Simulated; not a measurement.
# CaHI: a closer look at a trial structure, part 4 of 4

Aim: for this structure of CaHI, see whether it has a gap, which orbitals make up the states near it and how charge is shared, tighten the relaxation and test it by its phonons.

DFT PBE, scalar-relativistic, plane waves, PAW.

## Step 5: Phonons on a q mesh

The input, input.yaml:

```yaml
crystal:
  lattice:
    - [4.0224592897, 0.0, 0.0]
    - [0.0, 4.0224592897, 0.0]
    - [0.0, 0.0, 9.8819710487]
  atoms:
    - { symbol: Ca, position: [0.0, 0.5, 0.1230099972] }
    - { symbol: Ca, position: [0.5, 0.0, 0.8769900028] }
    - { symbol: H, position: [0.5, 0.5, 0.0] }
    - { symbol: H, position: [0.0, 0.0, 0.0] }
    - { symbol: I, position: [0.0, 0.5, 0.7147371435] }
    - { symbol: I, position: [0.5, 0.0, 0.2852628565] }
basis:
  ecutwfc: 420
kpoints:
  mp_grid: { grid: [6, 6, 4] }
hamiltonian:
  xc: pbe
scf:
  occupations: { method: fixed }
output:
  eigenvalues: true
phonons:
  method: dfpt
  dielectric: true
  rigid_motions: translations
  eigenvectors: true
  qmesh: [2, 2, 1]
  temperatures: { t_max: 1000, t_step: 100 }
  qpath:
    path:
      - [[0.0, 0.0, 0.0], [0.0, 0.5, 0.0], [0.5, 0.5, 0.0], [0.0, 0.0, 0.0], [0.0, 0.0, 0.5], [0.0, 0.5, 0.5], [0.5, 0.5, 0.5], [0.0, 0.0, 0.5]]
      - [[0.0, 0.5, 0.0], [0.0, 0.5, 0.5]]
      - [[0.5, 0.5, 0.0], [0.5, 0.5, 0.5]]
    npoints: 8
```

Run with:

```sh
> dft run input.yaml --threads 1 --pin off --max-ram 2560MiB --backend cpu --events-out ev --progress --plain --runs-dir out
```

The program printed:

```text
Warning: phonons: the dynamical matrix that this run interpolates holds no multipole term above the dipole-dipole one, and a site of this crystal is no centre of inversion, so its interpolated transverse optical and acoustic branches and sound speeds can stay off near Gamma, and the density of states and the thermodynamics with them. What a run solves at a wave vector of phonons.qpoints, Gamma apart, where the deck admits one, is free of this, and under fd what a larger phonons.supercell samples
Warning: RAYON_NUM_THREADS=1 ignored (pool sized by the plan → 1); use --threads N
Engine: dft, aarch64-unknown-linux-gnu
Pseudopotentials: kind: paw
Pseudopotential: Ca, paw, valence charge 10, recommended cutoff 420 eV (normal), Ca.paw
Pseudopotential: H, paw, valence charge 1, recommended cutoff 420 eV (normal), H.paw
Pseudopotential: I, paw, valence charge 17, recommended cutoff 420 eV (normal), I.paw
Functional definition: PBE
  parameter kappa = 0.804
  parameter beta = 0.06672455060314922
  exchange = pbe_x(kappa = kappa, mu = beta*pi^2/3)
  correlation = pbe_c(beta = beta)
Crystal: 6 atoms, lattice volume = 159.892 Å³
Basis set: ecut = 420 eV, 3153 PW (Γ), exchange–correlation on 60×60×144 points (8 copies of the dense FFT grid, shifted against one another)
Bands: 34, of which v1, the nominal top of the filled ones, is band 28 counted from 1 (27 counted from 0)
Symmetry: 16 space group operations
k-points: 56 of 144 (irreducible under 2 space group operations, time reversal used)
Non-local potential: Ca, projectors of the file, l = 0: 3, l = 1: 2, l = 2: 2
Non-local potential: H, projectors of the file, l = 0: 2, l = 1: 1
Non-local potential: I, projectors of the file, l = 0: 2, l = 1: 2, l = 2: 2, l = 3: 2
PAW form: soft (Blöchl's): semilocal exchange-correlation on the pseudo side does not see the compensation charge
PAW one-centre angular grid: Ca, 110 points (default); XC on 64 Gauss nodes
PAW one-centre angular grid: H, 110 points (default); XC on 64 Gauss nodes
PAW one-centre angular grid: I, 590 points (default); XC on 64 Gauss nodes
Initial density: superposition of atomic densities (neutral atoms: chi_scale 0, normalization atom), corrected by the library's trained network
Initial wavefunctions: pseudopotential atomic-orbital guess
Functional: x = pbe(κ = 0.804, μ = 0.2195149727645171), c = pbe(β = 0.06672455060314922)
SCF iter   1: F=—  HF=-18698.023932 eV  |F-HF|=—  |Δ(HF+E_count)|=         —  Δρ=1.17e-3  dr2=3.56e-3  ethr=1.77e-3  ⟨swp⟩=6.4  Hψ=7691  notcnv=0  defer=206
preconditioner: auto → Resta (q_TF=auto, 2.291 Å⁻¹)  ε∞=3.5  [insulator: Δε(μ)=3.735 eV  Ē_g=8.243 eV  n_scr=30 (ndim 8)  ℏωp=13.1 eV  f_vac=0.157  ε∞_Penn≈3.5]
SCF iter   2: F=—  HF=-18698.024450 eV  |F-HF|=—  |Δ(HF+E_count)|=   5.17e-4  Δρ=6.92e-4  dr2=1.12e-3  ethr=6.36e-6  ⟨swp⟩=4.4  Hψ=3911  notcnv=0  defer=222
SCF iter   3: F=—  HF=-18698.024802 eV  |F-HF|=—  |Δ(HF+E_count)|=   3.52e-4  Δρ=2.22e-4  dr2=2.54e-4  ethr=1.99e-6  ⟨swp⟩=2.9  Hψ=2618  notcnv=0  defer=224
SCF iter   4: F=—  HF=-18698.024782 eV  |F-HF|=—  |Δ(HF+E_count)|=   1.92e-5  Δρ=8.69e-5  dr2=3.13e-5  ethr=4.53e-7  ⟨swp⟩=2.0  Hψ=2222  notcnv=0  defer=222
SCF iter   5: F=—  HF=-18698.024786 eV  |F-HF|=—  |Δ(HF+E_count)|=   3.41e-6  Δρ=1.78e-5  dr2=7.08e-7  ethr=5.59e-8  ⟨swp⟩=2.1  Hψ=2362  notcnv=0  defer=216
SCF iter   6: F=—  HF=-18698.024785 eV  |F-HF|=—  |Δ(HF+E_count)|=   8.84e-7  Δρ=5.20e-6  dr2=8.04e-8  ethr=1.26e-9  ⟨swp⟩=2.1  Hψ=2503  notcnv=0  defer=210
SCF iter   7: F=—  HF=-18698.024785 eV  |F-HF|=—  |Δ(HF+E_count)|=   7.56e-8  Δρ=1.47e-6  dr2=4.90e-9  ethr=1.44e-10  ⟨swp⟩=3.0  Hψ=3515  notcnv=0  defer=210
SCF iter   8: F=—  HF=-18698.024785 eV  |F-HF|=—  |Δ(HF+E_count)|=   1.17e-8  Δρ=4.11e-7  dr2=3.17e-10  ethr=8.74e-12  ⟨swp⟩=2.0  Hψ=2697  notcnv=0  defer=210
SCF iter   9: F=-18698.024785 eV  HF=-18698.024785 eV  |F-HF|=1.09e-11  |Δ(HF+E_count)|=  4.73e-10  Δρ=1.37e-7  dr2=6.64e-11  ethr=1.00e-12  ⟨swp⟩=20.2  Hψ=15429  notcnv=0
SCF 1 converged in 9 iterations: F = -18698.024785 eV  dr2 = 6.64e-11
DFPT response loops at Γ: preconditioner auto → none (the input reference at scf.mixing.eps_inf says where Resta's filter doesn't serve); β = 0.50; Broyden in place of MSR1
── the response to a field inside a basis, on 8×8×4 k-points: an SCF that follows is theirs, and a resumed run solves both again ──
Bands: 29, of which v1, the nominal top of the filled ones, is band 28 counted from 1 (27 counted from 0)
k-points: 20 of 256
Initial density: handed on by an earlier stage of this run
Initial wavefunctions: pseudopotential atomic-orbital guess (no wavefunctions were taken with the density)
Eigensolver: Dense (20 Hₖ)
SCF iter   1: F=—  HF=-18697.994866 eV  |F-HF|=—  |Δ(HF+E_count)|=         —  Δρ=2.17e-4  dr2=2.07e-5  ethr=1.00e-1
preconditioner: auto → Resta (q_TF=auto, 2.291 Å⁻¹)  ε∞=4.1  [insulator: Δε(μ)=3.878 eV  Ē_g=7.428 eV  n_scr=30 (ndim 8)  ℏωp=13.1 eV  f_vac=0.156  ε∞_Penn≈4.1]
SCF iter   2: F=—  HF=-18697.994891 eV  |F-HF|=—  |Δ(HF+E_count)|=   2.54e-5  Δρ=1.14e-4  dr2=6.02e-6  ethr=3.70e-8
SCF iter   3: F=—  HF=-18697.994903 eV  |F-HF|=—  |Δ(HF+E_count)|=   1.22e-5  Δρ=9.94e-6  dr2=1.56e-7  ethr=1.07e-8
SCF iter   4: F=-18697.994903 eV  HF=-18697.994903 eV  |F-HF|=5.14e-9  |Δ(HF+E_count)|=   1.33e-7  Δρ=1.59e-6  dr2=3.90e-9  ethr=2.79e-10
SCF 1 converged in 4 iterations: F = -18697.994903 eV  dr2 = 3.90e-9
DFPT response loops at Γ: mixed as the last ones told, above
WARN: field response: ε∞ stands inside a basis, on 8×8×4 points; the force constants stand on the 6×6×4 k-mesh, whose period is 13.98 times the interband length at k = (0.0000, 0.0000, 0.2500), direct gap 3.985 eV, under 14: take them and everything formed from them as unconverged, and compare with a denser kpoints.mp_grid
NSCF: frozen V_eff on 30 k-points
NSCF: frozen V_eff on 96 k-points
DFPT response loops at q = (0, -0.5, 0) (fractional): mixed as the last ones told, above
NSCF: frozen V_eff on 96 k-points
DFPT response loops at q = (-0.5, -0.5, 0) (fractional): mixed as the last ones told, above
```

It took 14 min on 1 thread of Arm Neoverse V1, shared host.

It was stopped at the time limit.

## Step 6: Linear response at Γ

Edit input.yaml of step 5 so:

```diff
@@ -27,9 +27 @@
   eigenvectors: true
-  qmesh: [2, 2, 1]
-  temperatures: { t_max: 1000, t_step: 100 }
-  qpath:
-    path:
-      - [[0.0, 0.0, 0.0], [0.0, 0.5, 0.0], [0.5, 0.5, 0.0], [0.0, 0.0, 0.0], [0.0, 0.0, 0.5], [0.0, 0.5, 0.5], [0.5, 0.5, 0.5], [0.0, 0.0, 0.5]]
-      - [[0.0, 0.5, 0.0], [0.0, 0.5, 0.5]]
-      - [[0.5, 0.5, 0.0], [0.5, 0.5, 0.5]]
-    npoints: 8
```

Run with:

```sh
> dft run input.yaml --threads 1 --pin off --max-ram 2560MiB --backend cpu --events-out ev --progress --plain --runs-dir out
```

The program printed:

```text
Warning: RAYON_NUM_THREADS=1 ignored (pool sized by the plan → 1); use --threads N
Engine: dft, aarch64-unknown-linux-gnu
Pseudopotentials: kind: paw
Pseudopotential: Ca, paw, valence charge 10, recommended cutoff 420 eV (normal), Ca.paw
Pseudopotential: H, paw, valence charge 1, recommended cutoff 420 eV (normal), H.paw
Pseudopotential: I, paw, valence charge 17, recommended cutoff 420 eV (normal), I.paw
Functional definition: PBE
  parameter kappa = 0.804
  parameter beta = 0.06672455060314922
  exchange = pbe_x(kappa = kappa, mu = beta*pi^2/3)
  correlation = pbe_c(beta = beta)
Crystal: 6 atoms, lattice volume = 159.892 Å³
Basis set: ecut = 420 eV, 3153 PW (Γ), exchange–correlation on 60×60×144 points (8 copies of the dense FFT grid, shifted against one another)
Bands: 34, of which v1, the nominal top of the filled ones, is band 28 counted from 1 (27 counted from 0)
Symmetry: 16 space group operations
k-points: 56 of 144 (irreducible under 2 space group operations, time reversal used)
Non-local potential: Ca, projectors of the file, l = 0: 3, l = 1: 2, l = 2: 2
Non-local potential: H, projectors of the file, l = 0: 2, l = 1: 1
Non-local potential: I, projectors of the file, l = 0: 2, l = 1: 2, l = 2: 2, l = 3: 2
PAW form: soft (Blöchl's): semilocal exchange-correlation on the pseudo side does not see the compensation charge
PAW one-centre angular grid: Ca, 110 points (default); XC on 64 Gauss nodes
PAW one-centre angular grid: H, 110 points (default); XC on 64 Gauss nodes
PAW one-centre angular grid: I, 590 points (default); XC on 64 Gauss nodes
Initial density: superposition of atomic densities (neutral atoms: chi_scale 0, normalization atom), corrected by the library's trained network
Initial wavefunctions: pseudopotential atomic-orbital guess
Functional: x = pbe(κ = 0.804, μ = 0.2195149727645171), c = pbe(β = 0.06672455060314922)
SCF iter   1: F=—  HF=-18698.023932 eV  |F-HF|=—  |Δ(HF+E_count)|=         —  Δρ=1.17e-3  dr2=3.56e-3  ethr=1.77e-3  ⟨swp⟩=6.4  Hψ=7691  notcnv=0  defer=206
preconditioner: auto → Resta (q_TF=auto, 2.291 Å⁻¹)  ε∞=3.5  [insulator: Δε(μ)=3.735 eV  Ē_g=8.243 eV  n_scr=30 (ndim 8)  ℏωp=13.1 eV  f_vac=0.157  ε∞_Penn≈3.5]
SCF iter   2: F=—  HF=-18698.024450 eV  |F-HF|=—  |Δ(HF+E_count)|=   5.17e-4  Δρ=6.92e-4  dr2=1.12e-3  ethr=6.36e-6  ⟨swp⟩=4.4  Hψ=3911  notcnv=0  defer=222
SCF iter   3: F=—  HF=-18698.024802 eV  |F-HF|=—  |Δ(HF+E_count)|=   3.52e-4  Δρ=2.22e-4  dr2=2.54e-4  ethr=1.99e-6  ⟨swp⟩=2.9  Hψ=2618  notcnv=0  defer=224
SCF iter   4: F=—  HF=-18698.024782 eV  |F-HF|=—  |Δ(HF+E_count)|=   1.92e-5  Δρ=8.69e-5  dr2=3.13e-5  ethr=4.53e-7  ⟨swp⟩=2.0  Hψ=2222  notcnv=0  defer=222
SCF iter   5: F=—  HF=-18698.024786 eV  |F-HF|=—  |Δ(HF+E_count)|=   3.41e-6  Δρ=1.78e-5  dr2=7.08e-7  ethr=5.59e-8  ⟨swp⟩=2.1  Hψ=2362  notcnv=0  defer=216
SCF iter   6: F=—  HF=-18698.024785 eV  |F-HF|=—  |Δ(HF+E_count)|=   8.84e-7  Δρ=5.20e-6  dr2=8.04e-8  ethr=1.26e-9  ⟨swp⟩=2.1  Hψ=2503  notcnv=0  defer=210
SCF iter   7: F=—  HF=-18698.024785 eV  |F-HF|=—  |Δ(HF+E_count)|=   7.56e-8  Δρ=1.47e-6  dr2=4.90e-9  ethr=1.44e-10  ⟨swp⟩=3.0  Hψ=3515  notcnv=0  defer=210
SCF iter   8: F=—  HF=-18698.024785 eV  |F-HF|=—  |Δ(HF+E_count)|=   1.17e-8  Δρ=4.11e-7  dr2=3.17e-10  ethr=8.74e-12  ⟨swp⟩=2.0  Hψ=2697  notcnv=0  defer=210
SCF iter   9: F=-18698.024785 eV  HF=-18698.024785 eV  |F-HF|=1.09e-11  |Δ(HF+E_count)|=  4.73e-10  Δρ=1.37e-7  dr2=6.64e-11  ethr=1.00e-12  ⟨swp⟩=20.2  Hψ=15429  notcnv=0
SCF 1 converged in 9 iterations: F = -18698.024785 eV  dr2 = 6.64e-11
DFPT response loops at Γ: preconditioner auto → none (the input reference at scf.mixing.eps_inf says where Resta's filter doesn't serve); β = 0.50; Broyden in place of MSR1
```

It took 4.8 min on 1 thread of Arm Neoverse V1, shared host.

The run hit its time limit, so its numbers aren't used.

## Step 7: What came out

This closing draws on all 4 parts.

```
     quantity                          value
          gap  3.72 eV, indirect on the path
Bader charges   Ca +1.46, H -0.73, I -0.74 e
```

What this shows: The gap is 3.72 eV, with the valence top between A and Z and the conduction bottom at M on the path. Of the projected weight, the top eV of the valence band is I 5p (81 %). By Bader's charges (1.5 e at most) the bonding is largely ionic. Spin-orbit coupling is left out, which matters for the bands of I.
